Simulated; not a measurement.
# Hf3Cd: a trial structure relaxed

Where does Hf3Cd go from the start given, Cu3Au (L1_2) type (Pm-3m, No. 221)?

Method: DFT PBE, scalar-relativistic, plane waves, PAW.

### Step 1. The starting structure

The structure is cubic, space group Pm-3m (No. 221). Conventional cell: a = 4.321 Å, b = 4.321 Å, c = 4.321 Å, α = 90.00°, β = 90.00°, γ = 90.00°. Around Hf (site symmetry 4/mmm) lie 8 Hf at 3.06 Å and 4 Cd at 3.06 Å. Cd (site symmetry m-3m) has 12 Hf at 3.06 Å as nearest neighbours.

As a file:

```xyz
4
Lattice="4.3211 0.0000 0.0000 0.0000 4.3211 0.0000 0.0000 0.0000 4.3211" Properties=species:S:1:pos:R:3 pbc="T T T"
Hf    0.0000    2.1605    2.1605
Hf    2.1605    0.0000    2.1605
Hf    2.1605    2.1605    0.0000
Cd    0.0000    0.0000    0.0000
```

### Step 2. Probe: one point at the start

input.yaml reads:

```yaml
crystal:
  lattice:
    - [4.3210710539, 0.0, 0.0]
    - [0.0, 4.3210710539, 0.0]
    - [0.0, 0.0, 4.3210710539]
  atoms:
    - { symbol: Hf, position: [0.0, 0.5, 0.5] }
    - { symbol: Hf, position: [0.5, 0.0, 0.5] }
    - { symbol: Hf, position: [0.5, 0.5, 0.0] }
    - { symbol: Cd, position: [0.0, 0.0, 0.0] }
basis:
  ecutwfc: 420
kpoints:
  mp_grid: { grid: [4, 4, 4] }
hamiltonian:
  xc: pbe
scf:
  occupations: { method: gaussian, width: 0.1 }
  lower_state_search: "off"
output:
  forces: true
  stress: true
  eigenvalues: true
```

Run with:

```console
$ dft run input.yaml --threads 1 --pin off --max-ram 2560MiB --backend cpu --events-out ev --progress --plain --runs-dir out
```

Standard output (excerpt; [...] marks lines left out):

```text
[...]
SCF converged after 6 iterations
Free energy (F): -55418.304689 eV
[...]
E sigma→0 (E₀):  -55418.296757 eV
Entropy (-TS):   -0.015864 eV (-3.966 meV/atom)
Fermi energy:    20.383328 eV
[...]
--- Forces (eV/Å), atoms counted from 1 ---
  atom   1  Hf     0.00000000     0.00000000     0.00000000
  atom   2  Hf    -0.00000000    -0.00000000     0.00000000
  atom   3  Hf     0.00000000     0.00000000     0.00000000
  atom   4  Cd    -0.00000000    -0.00000000    -0.00000000
[...]
--- Stress (GPa, compression-positive) ---
        8.636644       0.000000       0.000000
        0.000000       8.636644       0.000000
        0.000000       0.000000       8.636644
  P = ⅓ Tr σ = 8.6366 GPa (86.366 kbar)
--- Band table (eV; the first three rows and the last of 10) ---
[...]
```

It took 2.6 s on 1 thread of Arm Neoverse V1, shared host; peak memory 0.35 GiB.

The probe gives pressure 8.6 GPa, largest force 0.00 eV/Å, gap on this mesh none (metal). With stress or forces this large, a rough relaxation on a coarse mesh goes ahead of the careful one.

### Step 3. A loose first relaxation

input.yaml, as its differences from that of step 2:

```diff
@@ -23 +23,6 @@
   eigenvalues: true
+relax:
+  adjacent_minimum: "off"
+  f_tol: 0.04
+  max_steps: 70
+  cell: { stress_tol: 0.4 }
```

Run with:

```console
$ dft run input.yaml --threads 1 --pin off --max-ram 2560MiB --backend cpu --events-out ev --progress --plain --runs-dir out
```

Standard output:

```text
Warning: RAYON_NUM_THREADS=1 ignored (pool sized by the plan → 1); use --threads N
Engine: dft, aarch64-unknown-linux-gnu
Pseudopotentials: kind: paw
Pseudopotential: Hf, paw, valence charge 26, recommended cutoff 420 eV (normal), Hf.paw
Pseudopotential: Cd, paw, valence charge 20, recommended cutoff 420 eV (normal), Cd.paw
Functional definition: PBE
  parameter kappa = 0.804
  parameter beta = 0.06672455060314922
  exchange = pbe_x(kappa = kappa, mu = beta*pi^2/3)
  correlation = pbe_c(beta = beta)
Crystal: 4 atoms, lattice volume = 80.682 Å³
Basis set: ecut = 420 eV, 1575 PW (Γ), exchange–correlation on 60×60×60 points (8 copies of the dense FFT grid, shifted against one another)
Bands: 59, of which v1, the nominal top of the filled ones, is band 49 counted from 1 (48 counted from 0)
Symmetry: 48 space group operations
Space group: Pm-3m (ITA 221), of the structure as read, at distance tolerance 4.3e-5 Å
k-points: 10 of 64
Non-local potential: Hf, projectors of the file, l = 0: 3, l = 1: 2, l = 2: 2, l = 3: 3
Non-local potential: Cd, projectors of the file, l = 0: 3, l = 1: 2, l = 2: 2, l = 3: 1
PAW form: soft (Blöchl's): semilocal exchange-correlation on the pseudo side does not see the compensation charge
PAW one-centre angular grid: Hf, 590 points (default); XC on 64 Gauss nodes
PAW one-centre angular grid: Cd, 590 points (default); XC on 64 Gauss nodes
Initial density: superposition of atomic densities (neutral atoms: chi_scale 0, normalization atom), corrected by the library's trained network
Initial wavefunctions: pseudopotential atomic-orbital guess
Functional: x = pbe(κ = 0.804, μ = 0.2195149727645171), c = pbe(β = 0.06672455060314922)
SCF iter   1: F=—  HF=-55418.305540 eV  |F-HF|=—  |Δ(HF+E_count)|=         —  Δρ=3.07e-3  dr2=5.58e-3  ethr=1.77e-3  ⟨swp⟩=5.1  Hψ=1732  notcnv=0  defer=2
preconditioner: auto → Resta (q_TF=auto, 2.818 Å⁻¹)  ε∞=6.2  [insulator: Δε(μ)=0.113 eV  Ē_g=16.669 eV  σ=0.100 eV  W_gap=0.57  n_scr=26 (ndim 8)  ℏωp=37.9 eV  f_vac=0.000  D(μ)=3.10/eV (n_scr^D=26)  ε∞_Penn≈6.2]
SCF iter   2: F=—  HF=-55418.304865 eV  |F-HF|=—  |Δ(HF+E_count)|=   6.75e-4  Δρ=1.83e-3  dr2=2.07e-3  ethr=5.69e-6  ⟨swp⟩=2.0  Hψ=828  notcnv=0  defer=3
SCF iter   3: F=—  HF=-55418.304574 eV  |F-HF|=—  |Δ(HF+E_count)|=   2.91e-4  Δρ=1.93e-4  dr2=2.46e-5  ethr=2.11e-6  ⟨swp⟩=2.0  Hψ=780  notcnv=0  defer=3
SCF iter   4: F=—  HF=-55418.304697 eV  |F-HF|=—  |Δ(HF+E_count)|=   1.23e-4  Δρ=1.25e-4  dr2=9.11e-6  ethr=2.51e-8  ⟨swp⟩=2.0  Hψ=1040  notcnv=0  defer=3
SCF iter   5: F=—  HF=-55418.304690 eV  |F-HF|=—  |Δ(HF+E_count)|=   7.62e-6  Δρ=2.18e-5  dr2=3.30e-7  ethr=9.30e-9  ⟨swp⟩=2.0  Hψ=1013  notcnv=0  defer=3
SCF iter   6: F=-55418.304689 eV  HF=-55418.304689 eV  |F-HF|=1.20e-8  |Δ(HF+E_count)|=   3.22e-7  Δρ=8.14e-6  dr2=3.49e-8  ethr=1.02e-10  ⟨swp⟩=9.3  Hψ=2746  notcnv=0
SCF 1 converged in 6 iterations: F = -55418.304689 eV  dr2 = 3.49e-8
relax step   1: F+E_penalty+E_count = -55418.30468927 eV  Δ(F+E_penalty+E_count) = +0.000e0 eV  max|allowed force component| = 2.719e-28 eV/Å  Δτ_max = 0.0000 Å  P = +8.637 GPa  Ω = 80.682 Å³  (6 SCF iters, dr2 threshold 1.00e-7 eV, accepted)
Crystal: 4 atoms, lattice volume = 93.066 Å³
Basis set: ecut = 420 eV, 1839 PW (Γ), exchange–correlation on 60×60×60 points (8 copies of the dense FFT grid, shifted against one another)
Initial density: handed on by an earlier stage of this run
Initial wavefunctions: those handed on with the density
iter 1 solved again at ethr=4.39e-4 eV; its pass at ethr=3.10e-3 eV (dr2=4.30e-1 eV) is discarded
SCF iter   1: F=—  HF=-55418.461520 eV  |F-HF|=—  |Δ(HF+E_count)|=         —  Δρ=1.40e-2  dr2=4.29e-1  ethr=4.39e-4  ⟨swp⟩=1.2  Hψ=2974  notcnv=0
preconditioner: auto → Resta (q_TF=auto, 2.752 Å⁻¹)  ε∞=5.5  [insulator: Δε(μ)=0.139 eV  Ē_g=16.573 eV  σ=0.100 eV  W_gap=0.67  n_scr=26 (ndim 8)  ℏωp=35.3 eV  f_vac=0.000  D(μ)=3.93/eV (n_scr^D=26)  ε∞_Penn≈5.5]
SCF iter   2: F=—  HF=-55418.357890 eV  |F-HF|=—  |Δ(HF+E_count)|=   1.04e-1  Δρ=5.55e-3  dr2=9.40e-2  ethr=4.38e-4  ⟨swp⟩=2.0  Hψ=805  notcnv=0
SCF iter   3: F=—  HF=-55418.327715 eV  |F-HF|=—  |Δ(HF+E_count)|=   3.02e-2  Δρ=1.34e-3  dr2=3.80e-3  ethr=9.59e-5  ⟨swp⟩=2.0  Hψ=852  notcnv=0  defer=1
SCF iter   4: F=—  HF=-55418.326557 eV  |F-HF|=—  |Δ(HF+E_count)|=   1.16e-3  Δρ=3.32e-4  dr2=6.73e-5  ethr=3.88e-6  ⟨swp⟩=2.4  Hψ=1158  notcnv=0  defer=1
SCF iter   5: F=—  HF=-55418.326423 eV  |F-HF|=—  |Δ(HF+E_count)|=   1.33e-4  Δρ=1.59e-4  dr2=1.61e-5  ethr=6.86e-8  ⟨swp⟩=3.4  Hψ=1227  notcnv=0  defer=1
SCF iter   6: F=—  HF=-55418.326418 eV  |F-HF|=—  |Δ(HF+E_count)|=   5.28e-6  Δρ=5.49e-5  dr2=2.29e-6  ethr=1.64e-8  ⟨swp⟩=2.0  Hψ=1013  notcnv=0  defer=1
SCF iter   7: F=-55418.326417 eV  HF=-55418.326417 eV  |F-HF|=8.45e-8  |Δ(HF+E_count)|=   8.13e-7  Δρ=1.02e-5  dr2=7.65e-8  ethr=4.08e-10  ⟨swp⟩=8.8  Hψ=2840  notcnv=0
SCF 2 converged in 7 iterations: F = -55418.326417 eV  dr2 = 7.65e-8
relax step   2: F+E_penalty+E_count = -55418.32641705 eV  Δ(F+E_penalty+E_count) = -2.173e-2 eV  max|allowed force component| = 2.498e-29 eV/Å  Δτ_max = 0.0000 Å  P = -6.173 GPa  Ω = 93.066 Å³  energy of the carried Pulay correction = -3.591e-3 eV  (7 SCF iters, dr2 threshold 4.00e-7 eV, accepted)
Crystal: 4 atoms, lattice volume = 87.470 Å³
Basis set: ecut = 420 eV, 1743 PW (Γ), exchange–correlation on 60×60×60 points (8 copies of the dense FFT grid, shifted against one another)
iter 1 solved again at ethr=6.47e-5 eV; its pass at ethr=3.10e-3 eV (dr2=6.34e-2 eV) is discarded
SCF iter   1: F=—  HF=-55418.475185 eV  |F-HF|=—  |Δ(HF+E_count)|=         —  Δρ=5.92e-3  dr2=6.43e-2  ethr=6.47e-5  ⟨swp⟩=2.0  Hψ=2674  notcnv=0
preconditioner: auto → Resta (q_TF=auto, 2.780 Å⁻¹)  ε∞=5.9  [insulator: Δε(μ)=0.160 eV  Ē_g=16.497 eV  σ=0.100 eV  W_gap=0.71  n_scr=26 (ndim 8)  ℏωp=36.4 eV  f_vac=0.000  D(μ)=2.86/eV (n_scr^D=18)  ε∞_Penn≈5.9]
SCF iter   2: F=—  HF=-55418.460141 eV  |F-HF|=—  |Δ(HF+E_count)|=   1.50e-2  Δρ=2.36e-3  dr2=1.50e-2  ethr=6.47e-5  ⟨swp⟩=2.0  Hψ=690  notcnv=0
SCF iter   3: F=—  HF=-55418.455659 eV  |F-HF|=—  |Δ(HF+E_count)|=   4.48e-3  Δρ=6.50e-4  dr2=7.20e-4  ethr=1.53e-5  ⟨swp⟩=2.1  Hψ=816  notcnv=0
SCF iter   4: F=—  HF=-55418.455282 eV  |F-HF|=—  |Δ(HF+E_count)|=   3.77e-4  Δρ=3.14e-4  dr2=9.22e-5  ethr=7.34e-7  ⟨swp⟩=2.0  Hψ=1114  notcnv=0
SCF iter   5: F=—  HF=-55418.455252 eV  |F-HF|=—  |Δ(HF+E_count)|=   2.98e-5  Δρ=9.49e-5  dr2=4.31e-6  ethr=9.40e-8  ⟨swp⟩=2.0  Hψ=1017  notcnv=0
SCF iter   6: F=-55418.455252 eV  HF=-55418.455252 eV  |F-HF|=3.87e-8  |Δ(HF+E_count)|=   1.60e-7  Δρ=1.69e-5  dr2=1.93e-7  ethr=4.08e-10  ⟨swp⟩=8.1  Hψ=2918  notcnv=0
the search or the solves at the SCF's close seem to have found levels that the self-consistency loop had missed (the run counts 1). By its estimate they hold under 1e-12 electrons; where the run keeps them, the occupations were computed again with them
SCF 3 converged in 6 iterations: F = -55418.455252 eV  dr2 = 1.93e-7
relax step   3: F+E_penalty+E_count = -55418.45525224 eV  Δ(F+E_penalty+E_count) = -1.288e-1 eV  max|allowed force component| = 1.742e-29 eV/Å  Δτ_max = 0.0000 Å  P = -0.806 GPa  Ω = 87.470 Å³  energy of the carried Pulay correction = -2.033e-3 eV  (6 SCF iters, dr2 threshold 4.00e-7 eV, accepted)
Crystal: 4 atoms, lattice volume = 86.687 Å³
iter 1 solved again at ethr=1.54e-6 eV; its pass at ethr=3.10e-3 eV (dr2=1.51e-3 eV) is discarded
SCF iter   1: F=—  HF=-55418.457617 eV  |F-HF|=—  |Δ(HF+E_count)|=         —  Δρ=8.97e-4  dr2=1.53e-3  ethr=1.54e-6  ⟨swp⟩=2.0  Hψ=2320  notcnv=0
preconditioner: auto → Resta (q_TF=auto, 2.785 Å⁻¹)  ε∞=5.9  [insulator: Δε(μ)=0.155 eV  Ē_g=16.544 eV  σ=0.100 eV  W_gap=0.70  n_scr=26 (ndim 8)  ℏωp=36.6 eV  f_vac=0.000  D(μ)=2.87/eV (n_scr^D=18)  ε∞_Penn≈5.9]
SCF iter   2: F=—  HF=-55418.457260 eV  |F-HF|=—  |Δ(HF+E_count)|=   3.56e-4  Δρ=3.62e-4  dr2=3.59e-4  ethr=1.54e-6  ⟨swp⟩=2.0  Hψ=692  notcnv=0
SCF iter   3: F=—  HF=-55418.457223 eV  |F-HF|=—  |Δ(HF+E_count)|=   3.75e-5  Δρ=8.65e-5  dr2=1.59e-5  ethr=3.67e-7  ⟨swp⟩=2.0  Hψ=695  notcnv=0
SCF iter   4: F=—  HF=-55418.457218 eV  |F-HF|=—  |Δ(HF+E_count)|=   4.76e-6  Δρ=2.11e-5  dr2=1.92e-7  ethr=1.62e-8  ⟨swp⟩=2.8  Hψ=1078  notcnv=0
iter 5 did not close the SCF: its close was put off for the readings that it lacked (scf_convergence_deferred on its scf_iter line)
SCF iter   5: F=-55418.457218 eV  HF=-55418.457218 eV  |F-HF|=1.15e-7  |Δ(HF+E_count)|=   1.60e-7  Δρ=1.14e-5  dr2=7.95e-8  ethr=1.95e-10  ⟨swp⟩=2.0  Hψ=1053  notcnv=0
SCF iter   6: F=-55418.457218 eV  HF=-55418.457218 eV  |F-HF|=1.04e-8  |Δ(HF+E_count)|=   3.28e-8  Δρ=4.05e-6  dr2=1.12e-8  ethr=8.11e-11  ⟨swp⟩=3.0  Hψ=1903  notcnv=0
SCF 4 converged in 6 iterations: F = -55418.457218 eV  dr2 = 1.12e-8
relax step   4: F+E_penalty+E_count = -55418.45721797 eV  Δ(F+E_penalty+E_count) = -1.966e-3 eV  max|allowed force component| = 4.602e-29 eV/Å  Δτ_max = 0.0000 Å  P = +0.101 GPa  Ω = 86.687 Å³  energy of the carried Pulay correction = -1.807e-3 eV  (6 SCF iters, dr2 threshold 4.00e-7 eV, accepted)
Initial wavefunctions: pseudopotential atomic-orbital guess (no wavefunctions were taken with the density)
iter 1 solved again at ethr=6.67e-9 eV; its pass at ethr=3.10e-3 eV (dr2=6.53e-6 eV) is discarded
SCF iter   1: F=—  HF=-55418.458999 eV  |F-HF|=—  |Δ(HF+E_count)|=         —  Δρ=1.39e-4  dr2=2.69e-6  ethr=6.67e-9  ⟨swp⟩=3.9  Hψ=3576  notcnv=0
preconditioner: auto → Resta (q_TF=auto, 2.785 Å⁻¹)  ε∞=5.9  [insulator: Δε(μ)=0.155 eV  Ē_g=16.551 eV  σ=0.100 eV  W_gap=0.70  n_scr=26 (ndim 8)  ℏωp=36.6 eV  f_vac=0.000  D(μ)=2.89/eV (n_scr^D=18)  ε∞_Penn≈5.9]
SCF iter   2: F=—  HF=-55418.459060 eV  |F-HF|=—  |Δ(HF+E_count)|=   6.03e-5  Δρ=7.44e-5  dr2=1.28e-6  ethr=2.74e-9  ⟨swp⟩=3.0  Hψ=1235  notcnv=0
SCF iter   3: F=—  HF=-55418.459060 eV  |F-HF|=—  |Δ(HF+E_count)|=   3.92e-8  Δρ=4.38e-5  dr2=3.42e-7  ethr=1.31e-9  ⟨swp⟩=2.0  Hψ=981  notcnv=0
SCF iter   4: F=—  HF=-55418.459060 eV  |F-HF|=—  |Δ(HF+E_count)|=   2.52e-7  Δρ=1.01e-5  dr2=1.79e-8  ethr=3.49e-10  ⟨swp⟩=2.2  Hψ=786  notcnv=0
iter 5 did not close the SCF: its close was put off for the readings that it lacked (scf_convergence_deferred on its scf_iter line)
SCF iter   5: F=-55418.459060 eV  HF=-55418.459060 eV  |F-HF|=6.18e-10  |Δ(HF+E_count)|=   1.29e-8  Δρ=1.45e-6  dr2=6.75e-10  ethr=1.83e-11  ⟨swp⟩=2.0  Hψ=1083  notcnv=0
SCF iter   6: F=-55418.459060 eV  HF=-55418.459060 eV  |F-HF|=4.37e-11  |Δ(HF+E_count)|=  7.86e-10  Δρ=4.04e-7  dr2=4.24e-11  ethr=1.00e-12  ⟨swp⟩=2.9  Hψ=2189  notcnv=0
SCF 5 converged in 6 iterations: F = -55418.459060 eV  dr2 = 4.24e-11
relax step   5: F+E_penalty+E_count = -55418.45905987 eV  Δ(F+E_penalty+E_count) = -1.842e-3 eV  max|allowed force component| = 5.101e-29 eV/Å  Δτ_max = 0.0000 Å  P = +0.095 GPa  Ω = 86.687 Å³  stress off target by 9.54e-2 GPa  SCF on the basis re-selected at this cell (its energy is not comparable with the rows above)  (6 SCF iters)
basis re-selected at this cell: Δ(F+E_penalty+E_count) = -1.842e-3 eV, ΔP = -0.005 GPa vs the last step (what re-selecting the basis moved, of the pressure what is left beyond the Pulay correction that the steps carried, after the strain that the cell walked since its last selection, with what the two solves' SCF thresholds leave and, on support functions, any second-order correction that the steps lacked; it is no measure of the basis error at this ecutwfc). This SCF's stress stands 9.54e-2 GPa from its target on what of the cell is left free (relax.cell.stress_tol is 4.00e-1 GPa) and its largest allowed force component is 5.10e-29 eV/Å (relax.f_tol is 4.00e-2 eV/Å): within both
SCF converged after 6 iterations
Free energy (F): -55418.459060 eV
Harris-Foulkes:  -55418.459060 eV  (|F-HF|=4.37e-11)
Internal energy: -55418.444634 eV  (E = F + TS)
E sigma→0 (E₀):  -55418.451847 eV
Entropy (-TS):   -0.014426 eV (-3.607 meV/atom)
Fermi energy:    18.813771 eV
--- Per-component energies (eV) ---
  E_band       = -261.505294
  E_kinetic    = 1777.079182
  E_local      = -18042.011627  (includes V_loc(G=0)·N_el)
  E_nonlocal   = -3703.012220
  E_hartree    = 8497.357834
  E_xc         = -1078.323926
  E_vxc        = -1022.094998  (∫ρ·V_xc dr)
  E_paw        = -24862.144985  (= ΣΔE_a)
  E_vpaw       = 3733.818707  (= ΣTr[D̂ρ^β])
  E_aug_tail   = 0.000010  (compensation charges beyond the density's cutoff)
  E_ewald      = -18007.388903
  E_smearing   = -0.014426  (= −TS)
  E_closure    = 0.000000  (closes the sum)
  Σ components = -55418.459060   (vs F -55418.459060, Δ=0.00e0)
--- Forces (eV/Å), atoms counted from 1 ---
  atom   1  Hf     0.00000000    -0.00000000     0.00000000
  atom   2  Hf     0.00000000    -0.00000000    -0.00000000
  atom   3  Hf     0.00000000     0.00000000    -0.00000000
  atom   4  Cd    -0.00000000    -0.00000000    -0.00000000
  max |Σ_I F_I| component: 9.57e-29 eV/Å
--- Stress (GPa, compression-positive) ---
        0.095358       0.000000      -0.000000
        0.000000       0.095358      -0.000000
       -0.000000      -0.000000       0.095358
  P = ⅓ Tr σ = 0.0954 GPa (0.954 kbar)
--- Band table (eV; the first three rows and the last of 10) ---
  k-point 0: bands = ["-83.5602", "-44.5927", "-44.5927", "-44.5927", "-42.9285", "-42.8575", "-42.8575", "-11.8627", "-11.8627", "-11.8627", "-11.5451", "-11.5451", "-11.5451", "-11.2425", "-11.2425", "-11.2425", "7.0851", "7.0851", "7.0851", "7.1009", "7.1009", "7.1009", "7.1071", "7.1373", "7.1373", "7.1373", "7.1405", "7.1405", "7.1405", "7.1601", "7.1601", "7.1601", "7.1715", "7.1715", "7.1790", "7.1790", "7.1790", "10.3386", "10.3386", "10.4298", "10.4298", "10.4298", "11.1748", "15.2639", "17.4906", "17.4906", "17.8336", "17.8336", "17.8336", "20.3995", "20.3995", "20.3995", "22.1295", "22.1295", "22.1295", "24.0078", "24.0078", "25.2316", "25.9585"]
  k-point 1: bands = ["-83.5602", "-44.5929", "-44.5927", "-44.5927", "-42.9193", "-42.8665", "-42.8574", "-11.8159", "-11.8159", "-11.7912", "-11.5629", "-11.5629", "-11.5512", "-11.3338", "-11.2753", "-11.2753", "7.0827", "7.0886", "7.0886", "7.1003", "7.1003", "7.1046", "7.1138", "7.1353", "7.1353", "7.1363", "7.1391", "7.1441", "7.1441", "7.1558", "7.1595", "7.1595", "7.1623", "7.1715", "7.1721", "7.1731", "7.1731", "10.3937", "10.4253", "10.4441", "10.4761", "10.4761", "11.8454", "15.4813", "16.5959", "17.9002", "17.9002", "17.9588", "18.0997", "19.8190", "19.8190", "20.1127", "21.6381", "22.5183", "22.5183", "22.5787", "23.4232", "24.2244", "24.7977"]
  k-point 2: bands = ["-83.5602", "-44.5930", "-44.5927", "-44.5927", "-42.9045", "-42.8811", "-42.8574", "-11.7500", "-11.7500", "-11.6660", "-11.5988", "-11.5988", "-11.5572", "-11.4786", "-11.3091", "-11.3091", "7.0805", "7.0940", "7.0940", "7.0980", "7.0980", "7.1085", "7.1249", "7.1328", "7.1328", "7.1368", "7.1377", "7.1487", "7.1516", "7.1537", "7.1537", "7.1549", "7.1549", "7.1633", "7.1656", "7.1656", "7.1714", "10.4476", "10.4585", "10.5110", "10.5238", "10.5238", "13.5405", "13.7946", "16.8110", "17.8582", "17.8582", "18.1091", "19.2164", "19.8021", "19.8021", "20.2562", "20.8454", "21.1700", "21.5345", "21.8524", "21.8524", "23.9660", "24.1573"]
  k-point 9: bands = ["-83.5602", "-44.5928", "-44.5928", "-44.5928", "-42.8809", "-42.8809", "-42.8809", "-11.9846", "-11.8632", "-11.8632", "-11.8632", "-11.3443", "-11.3443", "-11.3443", "-11.2080", "-11.2080", "7.0812", "7.0812", "7.0812", "7.1105", "7.1105", "7.1105", "7.1115", "7.1115", "7.1139", "7.1171", "7.1171", "7.1171", "7.1577", "7.1577", "7.1577", "7.1792", "7.1792", "7.1884", "7.1884", "7.1884", "7.1915", "10.3437", "10.3437", "10.3437", "10.6018", "10.6018", "14.0390", "16.3983", "16.3983", "16.3983", "18.4066", "18.4066", "18.4066", "19.6998", "20.0121", "20.0121", "20.0121", "21.7439", "21.7439", "21.7439", "22.9189", "22.9189", "25.2778"]
--- Relaxed structure (4 steps of the walk, 4 accepted, 1 SCFs on fresh bases) ---
  F+E_penalty+E_count = -55418.45905987 eV   max|allowed force component| = 5.101e-29 eV/Å   (the final SCF, on the basis selected at the relaxed cell)
  cell:  # Å, volume = 86.6870 Å³
    - [4.425727372116469, -8.987673073807101e-34, -8.345696425678023e-34]
    - [-8.987673073807101e-34, 4.425727372116469, 1.6049416203226964e-34]
    - [-1.0913603018194337e-33, 1.6049416203226964e-34, 4.425727372116469]
  atoms:
    - { symbol: Hf, position: [-1.871967775009304e-33, 0.49999999999999994, 0.49999999999999994] }
    - { symbol: Hf, position: [0.49999999999999994, 8.319856777819237e-34, 0.49999999999999994] }
    - { symbol: Hf, position: [0.49999999999999994, 0.49999999999999994, 1.7828264523896916e-34] }
    - { symbol: Cd, position: [9.805545488139689e-34, 8.31985677781978e-34, -2.9713774206495646e-34] }
```

It took 17 s on 1 thread of Arm Neoverse V1, shared host; peak memory 0.37 GiB.

The steps of the relaxation:

| step | energy from step 1 (eV/cell) | largest force component (eV/Å) | pressure (GPa) | volume (Å³) |
| --- | --- | --- | --- | --- |
| 1 | 0.0000 | 0.0000 | 8.64 | 80.68 |
| 2 | -0.0217 | 0.0000 | -6.17 | 93.07 |
| 3 | -0.1506 | 0.0000 | -0.81 | 87.47 |
| 4 | -0.1525 | 0.0000 | 0.10 | 86.69 |
| 5 | -0.1544 | 0.0000 | 0.10 | 86.69 |

Step 1 is the start. Step 5 repeats the geometry before it on a plane-wave basis chosen anew for that cell, so its energy need not be comparable with the rows above.

|  | before | after | change |
| --- | --- | --- | --- |
| a (Å) | 4.321 | 4.426 | +2.4 % |
| b (Å) | 4.321 | 4.426 | +2.4 % |
| c (Å) | 4.321 | 4.426 | +2.4 % |
| volume (Å³/atom) | 20.17 | 21.67 | +7.4 % |
| shortest distance (Å) | 3.055 | 3.129 | +2.4 % |
| space group (0.01 Å) | Pm-3m | Pm-3m | same |

The run keeps the 48 symmetry operations of the start, so it could not have lowered the symmetry.

(Part 1 of 2 ends here.)
